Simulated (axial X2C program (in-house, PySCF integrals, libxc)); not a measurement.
**FeAl: from the state search to constants**

Aim: find the lowest determinant of FeAl, scan the bond at several levels and fit the constants, once spin-free and once with spin–orbit coupling.

The runs use an in-house X2C program for linear molecules on PySCF integrals; all-electron X2C, Fe dyall-cv3z, Al dyall-v3z.

All values are calculated.

### 1 Set-up

Contents of task.json:

```json
{
 "zs": [
  26,
  13
 ],
 "q": 0,
 "bas": [
  "dyall-cv3z",
  "dyall-v3z"
 ],
 "levels": [
  "PBE0",
  "HF",
  "BLYP"
 ],
 "cc": true,
 "r0": 2.42,
 "thr": -2.0,
 "nmax": 90,
 "npts": 10,
 "nst": 2,
 "ntry": 6
}
```

Keys: zs atomic numbers; q charge; bas basis sets; levels methods (HF also brings MP2); cc coupled cluster on or off; r0 starting distance in Å; thr threshold in hartree for freezing inner shells (an s shell follows its p shell); nmax most natural virtual spinors; npts points asked for on the curve; nst determinants followed; ntry starts of the search.

On the command line:

```bash
python so2c.py task.json out
```

Spin-free means the one-electron spin-free X2C Hamiltonian; two-component (2c) means X2C with spin–orbit coupling and atomic mean-field two-electron Coulomb and Gaunt terms. Basis: Fe dyall-cv3z contracted to [9s10p6d3f2g], Al dyall-v3z contracted to [8s8p2d1f]; Gaussian nuclei, density fitting. Masses: Fe 55.935 u, Al 26.982 u.

Notation: σ, π±, δ± give the projection m of an orbital's angular momentum (0, ±1, ±2), α and β its spin, Λ and M_S the sums; ω is the projection of a spinor's total angular momentum and Ω the sum. Logs are in hartree.

The results follow Hamiltonian by Hamiltonian and level by level.

### 2 State search with PBE0

Determinants are compared with PBE0 at 2.420 Å.

Spin-free determinants:

```json
{"ΔE (eV)": "0.00", "state": "M_S = 3/2, Λ = 0", "open shells": "beyond closed shells: σα, δ+α, δ-α"}
{"ΔE (eV)": "0.50", "state": "M_S = 3/2, Λ = 1", "open shells": "beyond closed shells: π+α, π+β, π-α, δ+α, δ-α"}
{"ΔE (eV)": "0.66", "state": "M_S = 3/2, Λ = 3", "open shells": "beyond closed shells: σα, π+α, π+β, π-α, δ+α, δ+β, δ-α"}
{"ΔE (eV)": "0.73", "state": "M_S = 3/2, Λ = 2", "open shells": "beyond closed shells: π+α, π-α, δ+α, δ+β, δ-α"}
{"ΔE (eV)": "0.97", "state": "M_S = 5/2, Λ = 1", "open shells": "beyond closed shells: 2 × σα, π+α, δ+α, δ-α"}
{"ΔE (eV)": "1.29", "state": "M_S = 3/2, Λ = 1", "open shells": "beyond closed shells: 2 × σα, π+β, δ+α, δ-α"}
{"ΔE (eV)": "1.30", "state": "M_S = 5/2, Λ = 1", "open shells": "beyond closed shells: σα, π+α, 2 × π-α, δ+α, δ+β, δ-α"}
```

Two-component determinants:

```json
{"ΔE (eV)": "0.00", "state": "Ω = 3/2", "open shells": "excess of +ω over −ω: ω = 1/2, ω = -3/2, ω = 5/2"}
{"ΔE (eV)": "0.49", "state": "Ω = 5/2", "open shells": "excess of +ω over −ω: ω = 5/2"}
{"ΔE (eV)": "0.52", "state": "Ω = 1/2", "open shells": "excess of +ω over −ω: ω = -1/2, ω = -3/2, ω = 5/2"}
{"ΔE (eV)": "0.61", "state": "Ω = 9/2", "open shells": "excess of +ω over −ω: ω = 1/2, ω = 3/2, ω = 5/2"}
{"ΔE (eV)": "0.68", "state": "Ω = 7/2", "open shells": "excess of +ω over −ω: ω = -1/2, ω = 3/2, ω = 5/2"}
{"ΔE (eV)": "0.72", "state": "Ω = 3/2", "open shells": "excess of +ω over −ω: ω = 3/2"}
{"ΔE (eV)": "0.73", "state": "Ω = 5/2", "open shells": "excess of +ω over −ω: ω = 5/2"}
```

### 3 PBE0, spin-free

State followed: M_S = 3/2, Λ = 0 (beyond closed shells: σα, δ+α, δ-α). The scan is laid around 2.420 Å, a first estimate of the minimum, and this SCF restarts from the orbitals of the search.

Output at 2.420 Å:

```text
spin-free X2C-1e  PBE0
basis functions 157  fitting functions 906  grid points 5081
iter        total energy     max residual
   1      -1515.174086188     4.57e-05
   2      -1515.174086219     4.10e-05
   3      -1515.174086246     3.28e-05
   4      -1515.174086273     7.24e-06
   5      -1515.174086275     5.48e-06
converged
one-electron -2243.52386190  Coulomb 728.99956333  exact exchange -18.24356133  xc functional -56.31610129  nuclear repulsion 73.90987491
```

Along the bond, energies from the lowest point:

```csv
R (Å),E (eV),μ (D),HOMO (eV),LUMO (eV),iterations
2.202,0.1744,-1.06,-4.74,-2.00,22
2.275,0.0686,-1.00,-4.78,-1.96,19
2.347,0.0142,-0.92,-4.81,-1.93,18
2.420,0.0000,-0.82,-4.84,-1.90,5
2.505,0.0221,-0.69,-4.87,-1.87,17
2.589,0.0755,-0.54,-4.89,-1.89,15
2.698,0.1762,-0.33,-4.74,-1.92,16
```

Dipoles are positive if Al is the positive end.

Outer orbitals at the reference distance:

```json
{"symmetry": "σα", "occupied": "yes", "ε (eV)": "-9.41", "atomic character": "53% Fe d, 32% Al s, 9% Fe s"}
{"symmetry": "σβ", "occupied": "yes", "ε (eV)": "-9.38", "atomic character": "64% Al s, 17% Fe s, 12% Fe p"}
{"symmetry": "δ+α", "occupied": "yes", "ε (eV)": "-9.24", "atomic character": "100% Fe d"}
{"symmetry": "δ-α", "occupied": "yes", "ε (eV)": "-9.24", "atomic character": "100% Fe d"}
{"symmetry": "σα", "occupied": "yes", "ε (eV)": "-8.05", "atomic character": "47% Fe d, 31% Al s, 16% Fe s"}
{"symmetry": "π-α", "occupied": "yes", "ε (eV)": "-7.97", "atomic character": "98% Fe d"}
{"symmetry": "π+α", "occupied": "yes", "ε (eV)": "-7.97", "atomic character": "98% Fe d"}
{"symmetry": "π+β", "occupied": "yes", "ε (eV)": "-5.25", "atomic character": "81% Fe d, 14% Al p, 2% Fe p"}
{"symmetry": "π-β", "occupied": "yes", "ε (eV)": "-5.25", "atomic character": "81% Fe d, 14% Al p, 2% Fe p"}
{"symmetry": "σα", "occupied": "yes", "ε (eV)": "-5.13", "atomic character": "41% Fe s, 34% Al p, 11% Fe p"}
{"symmetry": "σβ", "occupied": "yes", "ε (eV)": "-4.84", "atomic character": "59% Al p, 25% Fe s, 10% Al s"}
{"symmetry": "π-α", "occupied": "no", "ε (eV)": "-1.90", "atomic character": "62% Al p, 36% Fe p, 2% Fe d"}
{"symmetry": "π+α", "occupied": "no", "ε (eV)": "-1.90", "atomic character": "62% Al p, 36% Fe p, 2% Fe d"}
{"symmetry": "π+β", "occupied": "no", "ε (eV)": "-1.85", "atomic character": "60% Al p, 22% Fe p, 18% Fe d"}
{"symmetry": "π-β", "occupied": "no", "ε (eV)": "-1.85", "atomic character": "60% Al p, 22% Fe p, 18% Fe d"}
```

PBE0 fields in the half plane through the axis: z from -2.4 to 4.8 Å across, distance from the axis 0.15 to 2.25 Å upwards; Fe lies at z = 0 and Al at z = 2.420 Å; the ELF is damped to zero where the density is low.

log10 density (e/bohr³). Ten even steps from '0' (-4.08 ) to '9' (1.38 ):
```
0001111122222211111111100
0011122222222222222221110
0112223333333333333322211
1122333333333333333332221
1122334444444444444433221
1223345565544444544443322
1223456777654456765443322
1223456898655557985444322
```

ELF. Ten even steps from '0' (0.00 ) to '9' (1.00 ):
```
0001122122221000112332000
0013332223443212245676410
0134432223555433578998751
1244432112566655689999984
1344432111367764469999997
2333222333346730004999998
2332114777425503740699999
2321115666413308381399999
```

Re = 2.414 Å, ωe = 299.5 cm⁻¹, ωexe = 1.15 cm⁻¹, Be = 0.1589 cm⁻¹, De = 1.48 eV, μ = -0.83 D.

### 4 HF, spin-free

The SCF at the reference distance of 2.420 Å:

```text
spin-free X2C-1e  HF
basis functions 157  fitting functions 906  grid points 5081
iter        total energy     max residual
   1      -1513.588668972     2.16e-01
   2      -1513.618250995     1.62e-02
   3      -1513.622070265     5.89e-02
   4      -1513.626972798     2.21e-02
   5      -1513.629512635     6.69e-03
   6      -1513.632445549     3.06e-02
   7      -1513.633756355     2.01e-02
   8      -1513.635601835     9.83e-03
   9      -1513.636394033     1.61e-02
  10      -1513.637706076     1.25e-02
  11      -1513.638015490     3.71e-03
  12      -1513.638104484     1.39e-03
  13      -1513.638123252     1.03e-03
  14      -1513.638130642     2.16e-04
  15      -1513.638132229     1.49e-04
  16      -1513.638132633     1.01e-04
  17      -1513.638132739     2.59e-05
  18      -1513.638132763     1.16e-05
  19      -1513.638132767     8.39e-06
  20      -1513.638132767     2.57e-06
converged
one-electron -2240.38531409  Coulomb 725.94397471  exact exchange -73.10666831  xc functional 0.00000000  nuclear repulsion 73.90987491
```

No constants are quoted: the lowest point is the long end of the scan.

### 5 BLYP, spin-free

The SCF at the reference distance of 2.420 Å:

```text
spin-free X2C-1e  BLYP
basis functions 157  fitting functions 906  grid points 5081
iter        total energy     max residual
   1      -1515.627508987     9.61e-02
   2      -1515.630569072     3.13e-02
   3      -1515.634618833     3.77e-02
   4      -1515.635406331     8.79e-03
   5      -1515.636606387     1.26e-02
   6      -1515.636854866     4.69e-03
   7      -1515.636896771     7.26e-04
   8      -1515.636901445     6.48e-04
   9      -1515.636903910     2.04e-04
  10      -1515.636904285     4.66e-05
  11      -1515.636904350     2.82e-05
  12      -1515.636904366     9.09e-06
  13      -1515.636904367     3.15e-06
converged
one-electron -2243.24974388  Coulomb 728.67957494  exact exchange 0.00000000  xc functional -74.97661034  nuclear repulsion 73.90987491
```

Re = 2.427 Å, ωe = 284.9 cm⁻¹, ωexe = 1.33 cm⁻¹, Be = 0.1573 cm⁻¹, De = 2.20 eV, μ = -0.14 D.

### 6 Correlated methods, spin-free

Correlated methods: 11 electrons correlated (frozen shells, counted by type: Fe 3 s, 2 p; Al 2 s, 1 p), 223 virtual spinors in MP2, 90 natural virtuals in coupled cluster.

Output of the correlated part at 2.420 Å:

```text
correlated 11  virtual 223  natural virtual 90  E(MP2) -0.287762284  MP2 remainder -0.019447372
iter   CCSD correlation   residual
   1     -0.263399394   2.08e-01
   2     -0.282702832   1.16e-01
   3     -0.294106780   7.39e-02
   4     -0.297166596   3.91e-02
   5     -0.299924883   2.35e-02
   6     -0.300375447   1.26e-02
   7     -0.300572620   5.74e-03
   8     -0.300724969   2.75e-03
   9     -0.300725181   1.36e-03
  10     -0.300768742   6.17e-04
  11     -0.300756858   3.27e-04
  12     -0.300757742   1.73e-04
  13     -0.300754590   8.93e-05
  14     -0.300752545   5.16e-05
  15     -0.300751627   2.75e-05
  16     -0.300750889   1.69e-05
  17     -0.300750225   1.11e-05
  18     -0.300749680   6.65e-06
  19     -0.300749395   3.31e-06
  20     -0.300749318   1.68e-06
  21     -0.300749254   9.57e-07
  22     -0.300749246   5.08e-07
(T) -0.016552115  T1 0.1242  D1 0.2092  max T2 0.165
```

T1 in the output is the amplitude norm over the root of the electron number; divide by √2 for the Lee–Taylor value.

MP2: No constants are quoted: the reference changes its character somewhere along the scan, so the fit is set aside.

CCSD: No constants are quoted: the reference changes its character somewhere along the scan, so the fit is set aside.

CCSD(T): No constants are quoted: the reference changes its character somewhere along the scan, so the fit is set aside.

### 7 A higher determinant, spin-free

State: M_S = 3/2, Λ = 1 (beyond closed shells: π+α, π+β, π-α, δ+α, δ-α).

Output at the reference distance:

```text
spin-free X2C-1e  PBE0
basis functions 157  fitting functions 906  grid points 5081
iter        total energy     max residual
   1      -1515.155655890     7.98e-05
   2      -1515.155655959     1.45e-04
   3      -1515.155656103     5.53e-05
   4      -1515.155656166     2.20e-05
   5      -1515.155656177     1.57e-05
   6      -1515.155656180     4.39e-06
converged
one-electron -2242.53158981  Coulomb 727.99067109  exact exchange -18.24101686  xc functional -56.28359551  nuclear repulsion 73.90987491
```

```csv
R (Å),E above the lowest PBE0 point (eV)
2.202,0.784
2.275,0.641
2.347,0.550
2.420,0.502
2.505,0.485
2.589,0.501
2.698,0.554
```

Re = 2.501 Å, ωe = 260.3 cm⁻¹, ωexe = 1.54 cm⁻¹, Be = 0.148 cm⁻¹, μ = -0.77 D. ⟨S²⟩ = 4.32 against 3.75 for a pure state, so this determinant mixes spins. Te = 0.49 eV.

### 8 The spin-free curves together

Energy (eV) of the followed determinant, spin-free, from each level's lowest point:

```csv
R (Å),PBE0,HF (jumps),MP2 (its reference jumps),CCSD (its reference jumps),CCSD(T) (its reference jumps),BLYP
2.202,0.174,0.945,0.578,0.278,0.328,0.183
2.275,0.069,0.665,0.404,0.171,0.235,0.076
2.347,0.014,0.451,0.278,0.104,0.182,0.019
2.420,0.000,1.446,0.000,0.000,0.000,0.000
2.505,0.022,0.154,0.126,0.051,0.160,0.015
2.589,0.076,0.065,0.093,0.056,0.182,0.059
2.698,0.176,0.000,0.083,0.082,0.227,0.145
```

(Continued in part 2 of 2.)

Run times: 13 timed runs behind this (inputs of 2 atoms) took 2.9 to 60 s of wall time each (median 4.4 s), on one thread of AMD EPYC 7B13 (Zen 3). The hosts were shared with other jobs, which can slow a run.
